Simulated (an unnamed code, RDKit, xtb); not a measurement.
# C4H10BNS: ranking a sample of isomers, part 2 of 2

A sample of isomers of C4H10BNS is drawn. Aim: find which of them has the lowest free energy at 298.15 K, then its properties. The sample is small against all isomers, and the most stable one of this formula need not be in it.

xtb, the unnamed code and PySCF; isolated molecules. The steps go on from the part before.

### Step 10. c102b at MP2/def2-TZVPP

input.yaml reads:

```yaml
crystal:
  periodic: [false, false, false]
  atoms:
    - {symbol: C, position_ang: [-0.987302, -1.003778, 0.324529]}
    - {symbol: C, position_ang: [-0.490828, -0.013847, -0.740836]}
    - {symbol: C, position_ang: [0.861442, -0.414099, -1.342011]}
    - {symbol: C, position_ang: [2.022794, -0.291791, -0.359748]}
    - {symbol: B, position_ang: [0.059408, -1.427848, 1.441355]}
    - {symbol: N, position_ang: [-0.372674, -2.000311, 2.650487]}
    - {symbol: S, position_ang: [1.869149, -1.301012, 1.181332]}
    - {symbol: H, position_ang: [0.252123, -2.320077, 3.381112]}
    - {symbol: H, position_ang: [-1.351906, -2.158259, 2.856319]}
    - {symbol: H, position_ang: [-1.907878, -0.619526, 0.801235]}
    - {symbol: H, position_ang: [-1.293053, -1.943747, -0.177717]}
    - {symbol: H, position_ang: [-1.236395, 0.077621, -1.549221]}
    - {symbol: H, position_ang: [-0.397698, 0.996103, -0.300152]}
    - {symbol: H, position_ang: [0.808056, -1.448974, -1.725259]}
    - {symbol: H, position_ang: [1.087635, 0.230093, -2.210586]}
    - {symbol: H, position_ang: [2.157033, 0.759820, -0.058035]}
    - {symbol: H, position_ang: [2.964556, -0.619008, -0.825083]}
basis:
  gaussian: {orbitals: def2-TZVPP}
correlation: {method: mp2, frozen_orbitals: {B: 1, C: 1, "N": 1, S: 5, H: 0}}
```

Run with:

```bash
$ dft run input.yaml --threads 4 --pin off --max-ram 7830MiB --events-out events.jsonl --progress --plain --runs-dir runs
```

The program printed:

```text
Warning: RAYON_NUM_THREADS=4 ignored (pool sized by the plan → 4); use --threads N
Functional definition: HF
  name "HF"
  exchange = exact_x
  correlation = 0
2155 factors; integrals over basis functions are off by at most 1.1e-3 eV
mean field evaluation 1: about -17250.0092 eV, gradient 4.7e1 eV
mean field evaluation 2: about -17250.3285 eV, gradient 4.7e1 eV
mean field evaluation 4: about -17255.9442 eV, gradient 5.1e0 eV
mean field evaluation 8: about -17256.0388 eV, gradient 2.8e-1 eV
mean field -17256.03930120 eV, -634.1477477555 hartree, gradient 1.8e-6 eV, S^2 0.000000; 0 other end points of the search recorded, 0 dependent functions left out
11 core orbitals not correlated: weight in the atoms' cores, before any rotation towards them, 1.000 or more for the frozen orbitals, at most 0.000 for the correlated occupied ones
reference -17256.03930120 eV, -634.1477477555 hartree; 20, 20 occupied and 337, 337 virtual orbitals, 2155 factors
second order -31.88925341 eV of doubles, -0.00000000 eV of singles
Total energy: -17287.92855461 eV, -635.3196562030 hartree
```

Wall time 11 s (4 threads of Arm Neoverse V1, shared host); peak memory 1.5 GiB.

### Step 11. c349b at CCSD(T)/def2-SVP

input.yaml reads:

```yaml
basis:
  gaussian: {orbitals: def2-SVP}
crystal:
  periodic: [false, false, false]
  atoms:
    - symbol: C
      position_ang: [-0.624043, -0.029434, 3.246235]
    - symbol: C
      position_ang: [1.746171, -0.905972, 2.207978]
    - symbol: C
      position_ang: [-0.336515, -1.701331, -0.302056]
    - symbol: C
      position_ang: [1.082629, -2.089414, -0.624461]
    - symbol: B
      position_ang: [0.182078, -0.706402, 2.065961]
    - symbol: "N"
      position_ang: [-0.593428, -1.100868, 0.915995]
    - symbol: S
      position_ang: [-1.571415, -1.976868, -1.364353]
    - symbol: H
      position_ang: [-0.210439, 0.974201, 3.455535]
    - symbol: H
      position_ang: [-0.476498, -0.603599, 4.179317]
    - symbol: H
      position_ang: [-1.708215, 0.077085, 3.079667]
    - symbol: H
      position_ang: [2.039728, -1.967233, 2.140621]
    - symbol: H
      position_ang: [2.307661, -0.382703, 1.415540]
    - symbol: H
      position_ang: [2.110231, -0.525250, 3.174440]
    - symbol: H
      position_ang: [-1.591333, -0.901056, 0.982047]
    - symbol: H
      position_ang: [1.474807, -2.802071, 0.118244]
    - symbol: H
      position_ang: [1.119472, -2.549768, -1.617327]
    - symbol: H
      position_ang: [1.745035, -1.209477, -0.610203]
correlation: {method: ccsd_t, frozen_orbitals: {B: 1, C: 1, "N": 1, S: 5, H: 0}}
```

Run with:

```bash
$ dft run input.yaml --threads 4 --pin off --max-ram 7830MiB --events-out events.jsonl --progress --plain --runs-dir runs
```

The program printed, shortened:

```text
Warning: RAYON_NUM_THREADS=4 ignored (pool sized by the plan → 4); use --threads N
Functional definition: HF
  name "HF"
[...]
1554 factors; integrals over basis functions are off by at most 1.3e-3 eV
[...]
mean field -17244.33706537 eV, -633.7176985210 hartree, gradient 2.8e-6 eV, S^2 0.000000; 0 other end points of the search recorded, 0 dependent functions left out
11 core orbitals not correlated: weight in the atoms' cores, before any rotation towards them, 1.000 or more for the frozen orbitals, at most 0.000 for the correlated occupied ones
reference -17244.33706537 eV, -633.7176985210 hartree; 20, 20 occupied and 121, 121 virtual orbitals, 1554 factors
second order -25.62796877 eV of doubles, -0.00000000 eV of singles
cycle   1  -26.78509600 eV  change    -1.2e0 eV  update   1.3e-1
[...]
cycle  10  -27.69081170 eV  change    1.0e-5 eV  update   3.4e-5
perturbative correction -0.97156876 eV, -0.0357044934 hartree
Total energy: -17272.99944583 eV, -634.7710215748 hartree
```

Wall time 38 s (4 threads of Arm Neoverse V1, shared host); peak memory 1.4 GiB.

### Step 12. Free energies and the winner

Energies in kcal/mol from c102b; G adds the thermal terms to the CCSD(T)/def2-SVP + MP2/def2-TZVPP - MP2/def2-SVP energy. The columns left of the relaxed level are at the tight-binding geometries.

```csv
label,SMILES,spin,GFN2-xTB,HF/STO-3G,r2SCAN-D4/def2-SVP,B3LYP/def2-SVP,HF/def2-SVP,MP2/def2-SVP,CCSD(T)/def2-SVP + MP2/def2-TZVPP - MP2/def2-SVP,G,share at equilibrium,T1
c102b,NB1CCCCS1,singlet,0.0,0.0,0.0,0.0,0.0,0.0,0.0,0.0,100.0 %,0.011
c349b,CB(C)NC(C)=S,singlet,19.1,55.7,21.6,18.0,21.7,24.5,23.1,18.4,< 0.1 %,0.016
c828c,NB[C@@H]1CCSC1,singlet,13.6,27.3,29.0,27.9,29.9,26.8,24.3,23.0,< 0.1 %,0.011
```

Lowest found: c102b, `NB1CCCCS1`, a singlet. Some bond lengths: C1–C2 1.537 Å, C2–C3 1.533 Å, C3–C4 1.526 Å, C1–B5 1.588 Å, B5–N6 1.406 Å, C4–S7 1.849 Å, B5–S7 1.833 Å, N6–H8 1.013 Å, N6–H9 1.013 Å, C1–H10 1.106 Å, C1–H11 1.109 Å, C2–H12 1.104 Å, C2–H13 1.106 Å, C3–H14 1.105 Å, C3–H15 1.105 Å, C4–H16 1.102 Å. Some angles: C1–C2–C3 112.9°, C2–C1–B5 116.5°, C2–C3–C4 113.5°, C3–C4–S7 115.4°, C1–B5–N6 120.7°, C1–B5–S7 122.2°, N6–B5–S7 117.0°, C4–S7–B5 103.8°, C1–C2–H12 110.1°, C1–C2–H13 109.8°.

```xyz
17

C    -0.9873   -1.0038    0.3245
C    -0.4908   -0.0138   -0.7408
C     0.8614   -0.4141   -1.3420
C     2.0228   -0.2918   -0.3597
B     0.0594   -1.4278    1.4414
N    -0.3727   -2.0003    2.6505
S     1.8691   -1.3010    1.1813
H     0.2521   -2.3201    3.3811
H    -1.3519   -2.1583    2.8563
H    -1.9079   -0.6195    0.8012
H    -1.2931   -1.9437   -0.1777
H    -1.2364    0.0776   -1.5492
H    -0.3977    0.9961   -0.3002
H     0.8081   -1.4490   -1.7253
H     1.0876    0.2301   -2.2106
H     2.1570    0.7598   -0.0580
H     2.9646   -0.6190   -0.8251
```

### Step 13. Outcome

This closing draws on all 2 parts.

| quantity | value |
| --- | --- |
| lowest structure found | NB1CCCCS1, singlet |
| next finalist | CB(C)NC(C)=S, singlet, 18.4 kcal/mol higher in G |
| share at equilibrium, among the finalists | 100.0 % |
| funnel | 41 starts, 39 minima at GFN2-xTB, 12 screening runs, 3 relaxed, 3 ranked |

In words: The search ends on `NB1CCCCS1`. Among the finalists first place is clear (18.4 kcal/mol); structures outside the list aren't covered. GFN2-xTB, HF/STO-3G, r2SCAN-D4/def2-SVP, B3LYP/def2-SVP, HF/def2-SVP and MP2/def2-SVP already put its bonding pattern lowest among the structures in one piece. 7 minima inside the window were never screened. The search is not exhaustive (a finite list of starts, one conformer a finalist), so a lower isomer can't be ruled out. Only 13 drawn patterns were tried, so whole families of isomers are missing, and the result ranks this sample alone.
